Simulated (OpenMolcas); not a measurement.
# A workflow on C2HBF2 (SMILES C#CB(F)F), part 2 of 3

OpenMolcas 26.06. Earlier steps stand in the parts before.

**5. An energy scan at SC-NEVPT2(2,2)/ANO-R1 (sfX2C, RICD fitting, pt2 variant SC-NEVPT2) (run 4)**

File step4.input:

```
* C2HBF2 NEVPT2
>>> COPY $CurrDir/step2.RasOrb $Project.RasOrb
>>> ForEach K in (1, 2, 3, 4, 5, 6, 7, 8, 9)

&gateway
 coord=$CurrDir/point$K.xyz
 basis=ANO-R1
 group=NoSym
 ricd

&seward

&rasscf
 fileorb=$Project.RasOrb
 spin=1
 nactel=2 0 0
 inactive=17
 ras2=2
 orblisting=Nothing
 orbappear=Compact

&caspt2
 sc-nevpt2
 frozen=5
>>> EndDo
```

The run is started by

```sh
$ export MOLCAS_MEM=1860
$ pymolcas step4.input > step4.log
```

What it wrote:

```text
--- Start Module: gateway ---

                                              &GATEWAY

                       available to each process: 1.9 GB of memory, 1 thread

++    Symmetry information:
      ---------------------

                    Character Table for C1

                             E
                    a        1  x, y, xy, Rz, z, xz, Ry, yz, Rx, I
--

++    Basis set information:
      ----------------------

      Basis set label: C.ANO-R...3S2P1D.

      Electronic valence basis set:
      ------------------
      Associated Effective Charge   6.000000 au
      Associated Actual Charge      6.000000 au
      Nuclear Model: Finite nucleus - Gaussian distribution
        Gaussian exponent, Xi/bohr**(-2):  6.80775E+08

      Shell  nPrim  nBasis  Cartesian Spherical Contaminant
         s      12       3        X
         p       7       2        X
         d       3       1                 X

      Basis set label: B.ANO-R...3S2P1D.

      Electronic valence basis set:
      ------------------
      Associated Effective Charge   5.000000 au
      Associated Actual Charge      5.000000 au
      Nuclear Model: Finite nucleus - Gaussian distribution
        Gaussian exponent, Xi/bohr**(-2):  7.11787E+08

      Shell  nPrim  nBasis  Cartesian Spherical Contaminant
         s      12       3        X
         p       7       2        X
         d       3       1                 X

      Basis set label: F.ANO-R...3S2P1D.

      Electronic valence basis set:
      ------------------
      Associated Effective Charge   9.000000 au
      Associated Actual Charge      9.000000 au
      Nuclear Model: Finite nucleus - Gaussian distribution
        Gaussian exponent, Xi/bohr**(-2):  5.35469E+08

      Shell  nPrim  nBasis  Cartesian Spherical Contaminant
         s      13       3        X
         p       8       2        X
         d       4       1                 X

      Basis set label: H.ANO-R...2S1P.

      Electronic valence basis set:
      ------------------
      Associated Effective Charge   1.000000 au
      Associated Actual Charge      1.000000 au
      Nuclear Model: Finite nucleus - Gaussian distribution
        Gaussian exponent, Xi/bohr**(-2):  2.12482E+09

      Shell  nPrim  nBasis  Cartesian Spherical Contaminant
         s       7       2        X
         p       4       1        X
--

++    Molecular structure info:
      -------------------------

                    ************************************************
                    **** Cartesian Coordinates / bohr, angstrom ****
                    ************************************************

     Center  Label                x              y              z                     x              y              z
        1      C1              -1.780887       0.909342       2.525678             -0.942405       0.481203       1.336531
        2      C2              -0.524031       0.258142       0.746122             -0.277305       0.136603       0.394831
        3      B3               1.064473      -0.564644      -1.502841              0.563295      -0.298797      -0.795269
        4      F4               0.179326      -2.171479      -3.181295              0.094895      -1.149097      -1.683469
        5      F5               3.369372       0.306330      -1.834865              1.782995       0.162103      -0.970969
        6      H6              -2.783567       1.428633       3.945559             -1.473000       0.756000       2.087900

                    ***************************************
                    *    InterNuclear Distances / bohr    *
                    ***************************************

               1 C1            2 C2            3 B3            4 F4            5 F5            6 H6
    1 C1       0.000000
    2 C2       2.273888        0.000000
    3 B3       5.147589        2.873701        0.000000
    4 F4       6.775207        4.671443        2.486486        0.000000
    5 F5       6.775185        4.671446        2.486241        4.257794        0.000000
    6 H6       1.814137        4.088025        6.961726        8.516548        8.516544        0.000000

                    *******************************************
                    *    InterNuclear Distances / angstrom    *
                    *******************************************

               1 C1            2 C2            3 B3            4 F4            5 F5            6 H6
    1 C1       0.000000
    2 C2       1.203290        0.000000
    3 B3       2.723987        1.520697        0.000000
    4 F4       3.585285        2.472021        1.315792        0.000000
    5 F5       3.585274        2.472023        1.315662        2.253127        0.000000
    6 H6       0.960000        2.163290        3.683987        4.506763        4.506761        0.000000

                    **************************************
                    *    Valence Bond Angles / degree    *
                    **************************************
                          Atom centers                 Phi
                      2 C2       1 C1       6 H6       179.99
                      1 C1       2 C2       3 B3       180.00
                      2 C2       3 B3       4 F4       121.10
                      2 C2       3 B3       5 F5       121.11
                      4 F4       3 B3       5 F5       117.79

[... 136 lines left out ...]
                                         RASSCF iterations: Energy and convergence statistics
[... 22 lines left out ...]
      conf/sym  11     Coeff  Weight
[... 24 lines left out ...]
      Final state energy(ies):
[... 86 lines left out ...]
      Spin density orbitals for root   1 are written to the SPDORB.1 file
[... 93 lines left out ...]
      Reference energy:        -300.2649302252
[... 16 lines left out ...]
      Total energy:            -300.9628939806
[... 294 lines left out ...]
      Convergence after 11 iterations
[... 16 lines left out ...]
      Natural orbitals and occupation numbers for root  1
[... 23 lines left out ...]
::    RASSCF root number  1 Total energy:   -300.27685040
[... 95 lines left out ...]
 ###    WARNING: User changed nr of frozen orbitals.                         ###
[... 84 lines left out ...]
      Total energy:            -300.9748714004
[... 15 lines left out ...]
      Reference weight:           0.83042
[... 300 lines left out ...]
      Note: transformation to natural orbitals
[... 12 lines left out ...]
      *                                                    Final results                                                     *
[... 20 lines left out ...]
      Von Neumann Entropy (Root   1) =  0.08402
[... 140 lines left out ...]
      Imaginary shift                            0.00
[... 40 lines left out ...]
      Reference weight:           0.82967
[... 27 lines left out ...]
::    SC-NEVPT2 Root  1     Total energy:   -300.96912219
[... 289 lines left out ...]
      printout of CI-coefficients larger than  0.05 for root  1
[... 12 lines left out ...]
++    Final optimization conditions:
[... 46 lines left out ...]
      Dipole Moment (debye):
[... 129 lines left out ...]
 Compute H0 matrices for state    1
[... 29 lines left out ...]
  FINAL SC-NEVPT2 RESULT:
[... 220 lines left out ...]
      Nuclear repulsion energy =  132.08510369
[... 90 lines left out ...]
      energy=    -300.203712
[... 15 lines left out ...]
      RASSCF energy for state  1                   -300.20371220
[... 95 lines left out ...]
      Natural orbitals for root   1 are written to the RASORB.1 file
[... 92 lines left out ...]
  FINAL PC-NEVPT2 RESULT:
[... 15 lines left out ...]
      Reference energy:        -300.2037121956
[... 285 lines left out ...]
                                         RASSCF iterations: Energy and convergence statistics
[... 22 lines left out ...]
      conf/sym  11     Coeff  Weight
[... 24 lines left out ...]
      Final state energy(ies):
[... 86 lines left out ...]
      Spin density orbitals for root   1 are written to the SPDORB.1 file
[... 93 lines left out ...]
      Reference energy:        -300.1541000963
[... 16 lines left out ...]
      Total energy:            -300.8503134446
[... 292 lines left out ...]
      Convergence after 10 iterations
[... 16 lines left out ...]
      Natural orbitals and occupation numbers for root  1
[... 23 lines left out ...]
::    RASSCF root number  1 Total energy:   -300.11184417
[... 95 lines left out ...]
 ###    WARNING: User changed nr of frozen orbitals.                         ###
[... 84 lines left out ...]
      Total energy:            -300.8052410994
[... 15 lines left out ...]
      Reference weight:           0.82710
[... 298 lines left out ...]
      Note: transformation to natural orbitals
[... 12 lines left out ...]
      *                                                    Final results                                                     *
[... 20 lines left out ...]
      Von Neumann Entropy (Root   1) =  0.83332
[... 140 lines left out ...]
      Imaginary shift                            0.00
[... 40 lines left out ...]
      Reference weight:           0.82767
[... 27 lines left out ...]
::    SC-NEVPT2 Root  1     Total energy:   -300.77280156
[... 287 lines left out ...]
      printout of CI-coefficients larger than  0.05 for root  1
[... 12 lines left out ...]
++    Final optimization conditions:
[... 46 lines left out ...]
      Dipole Moment (debye):
[... 11 lines left out ...]
      LoProp population analysis for root number:  1
      -----------------------------------------------

++    LoProp analysis:
      ----------------

++    Static properties:
      ------------------

      LoProp Charges per center

                   C1       C2       B3       F4       F5       H6
      Nuclear      6.0000   6.0000   5.0000   9.0000   9.0000   1.0000
      Electronic  -5.8979  -6.2139  -4.3725  -9.2553  -9.2552  -1.0052

      Total        0.1021  -0.2139   0.6275  -0.2553  -0.2552  -0.0052
--

      Natural Bond Order analysis for root number:  1

++    Natural Bond Order analysis
      ---------------------------
      Based on LoProp computed density
      -------------------------------------------------------------------------------------
      Atom A       Atom B       Bond Order
        C2           B3             0.804
      -------------------------------------------------------------------------------------
      NBO located      1.608 electrons involved in    1 bonds.
      NBO located      1.001 non-bonded electrons on atom C1
      NBO located      0.986 non-bonded electrons on atom C2
      NBO located      0.981 non-bonded electrons on atom B3
      NBO located      1.000 non-bonded electrons on atom F4
      NBO located      1.014 non-bonded electrons on atom F4
      NBO located      1.000 non-bonded electrons on atom F5
      NBO located      0.987 non-bonded electrons on atom F5
      The remaining   11.721 electrons are to be considered as diffuse
--

--

      Average orbitals are written to the RASORB file
      Natural orbitals for root   1 are written to the RASORB.1 file
      Spin density orbitals for root   1 are written to the SPDORB.1 file

--- Stop Module: rasscf /rc=_RC_ALL_IS_WELL_ ---
--- Module rasscf spent 2 seconds ---

--- Start Module: caspt2 ---

                                              &CASPT2

                       available to each process: 1.9 GB of memory, 1 thread

 ###############################################################################
 ###    WARNING: User changed nr of frozen orbitals.                         ###
 ###############################################################################

++    Wave function specifications:
      -----------------------------

      Number of closed shell electrons          24
      Number of electrons in active shells       2
      Max number of holes in RAS1 space          0
      Max number of electrons in RAS3 space      0
      Number of inactive orbitals               12
      Number of active orbitals                  2
      Number of secondary orbitals              56
      Spin quantum number                      0.0
      State symmetry                             1
      Number of CSFs                             3
      Number of CASSCF root(s) available         1
      NEVPT2 state passed to geometry opt.       1
      A file JOBMIX will be created
      This is a CASSCF or RASSCF reference function
--

++    Orbital specifications:
      -----------------------

      Symmetry species                           1
                                                 a
      Frozen orbitals                            5
      Inactive orbitals                         12
      Active orbitals                            2
      Secondary orbitals                        56
      Deleted orbitals                           0
      Number of basis functions                 75
--

++    NEVPT2 specifications:
      ----------------------

      Type of calculation                        SS-NEVPT2
      Internal contraction for energies          partially and strongly contracted
                                                 (PC-NEVPT2 and SC-NEVPT2)
      Denominator threshold for SC-NEVPT2        1.00E-09
      Fock operator                              state-specific
      0th-order Hamiltonian                      DYALL
      IPEA shift                                 0.00
      Real shift                                 0.00
      Imaginary shift                            0.00
      The input orbitals will be transformed to quasi-canonical
--

--------------------------------------------------------------------------------
 Estimated memory requirements:
  POLY3 :                   250070
  RHS:                      518576
  SIGMA :                   498976
  PRPCTL:                        0
 Available workspace:    232486648

++ NEVPT2 computation for group   1

********************************************************************************
 Multi-State initialization phase begins for group   1
--------------------------------------------------------------------------------
********************************************************************************
 Compute H0 matrices for state    1
--------------------------------------------------------------------------------
--------------------------------------------------------------------------------
 H0 matrices have been computed.

********************************************************************************
  NEVPT2 EQUATION SOLUTION
--------------------------------------------------------------------------------

  Total nr of NEVPT2 parameters:
   Before reduction:      330068
   After  reduction:      322018

 Variance of |WF0>:       3.0847548832
-----------------------------------------------------------------------------------------------------------------------------

  FINAL PC-NEVPT2 RESULT:

      Reference energy:        -300.0728294954
      E2 (Non-variational):      -0.6868697207
      E2 (Variational):          -0.6868697207
      Total energy:            -300.7596992161
      Residual norm:              0.0000000000
      Reference weight:           0.82857

      Contributions to the PC-NEVPT2 correlation energy
      Active & Virtual Only:         -0.0001460298
      One Inactive Excited:          -0.0327337486
      Two Inactive Excited:          -0.6539899423

  FINAL SC-NEVPT2 RESULT:

      Reference energy:        -300.0728294954
      E2 (Non-variational):      -0.6867382932
      E2 (Variational):          -0.6867382932
      Total energy:            -300.7595677886
      Residual norm:              0.0000000000
      Reference weight:           0.82891

      Contributions to the SC-NEVPT2 correlation energy
      Active & Virtual only:         -0.0001460326
      One Inactive Excited:          -0.0326032212
      Two Inactive Excited:          -0.6539890394

   (Skip denominator check etc. with SC-NEVPT2 wavefunction)

   (Skipping property calculation,
    use PROP keyword to activate)
--

  Total SC-NEVPT2 energies:
::    SC-NEVPT2 Root  1     Total energy:   -300.75956779

  A NEW JOBIPH FILE NAMED 'JOBMIX' IS PREPARED.
********************************************************************************
--- Stop Module: caspt2 /rc=_RC_ALL_IS_WELL_ ---

>>> END FOREACH

.##################.
.# Happy landing! #.
.##################.

    Timing: Wall=55.74 User=50.11 System=4.77
```

It took 56 s on 1 thread of Intel Xeon Platinum 8259CL at 2.50GHz (Skylake/Cascade Lake), shared host.

The scan, from its lowest point:

```
H6–C1 (Å)  energy (kJ/mol)
    0.960             31.3
    1.066              0.0
    1.173             14.9
    1.333             80.0
    1.546            192.8
    1.813            326.9
    2.132            446.0
    2.559            530.4
    3.199            565.1
```

(Part 2 of 3 ends here.)
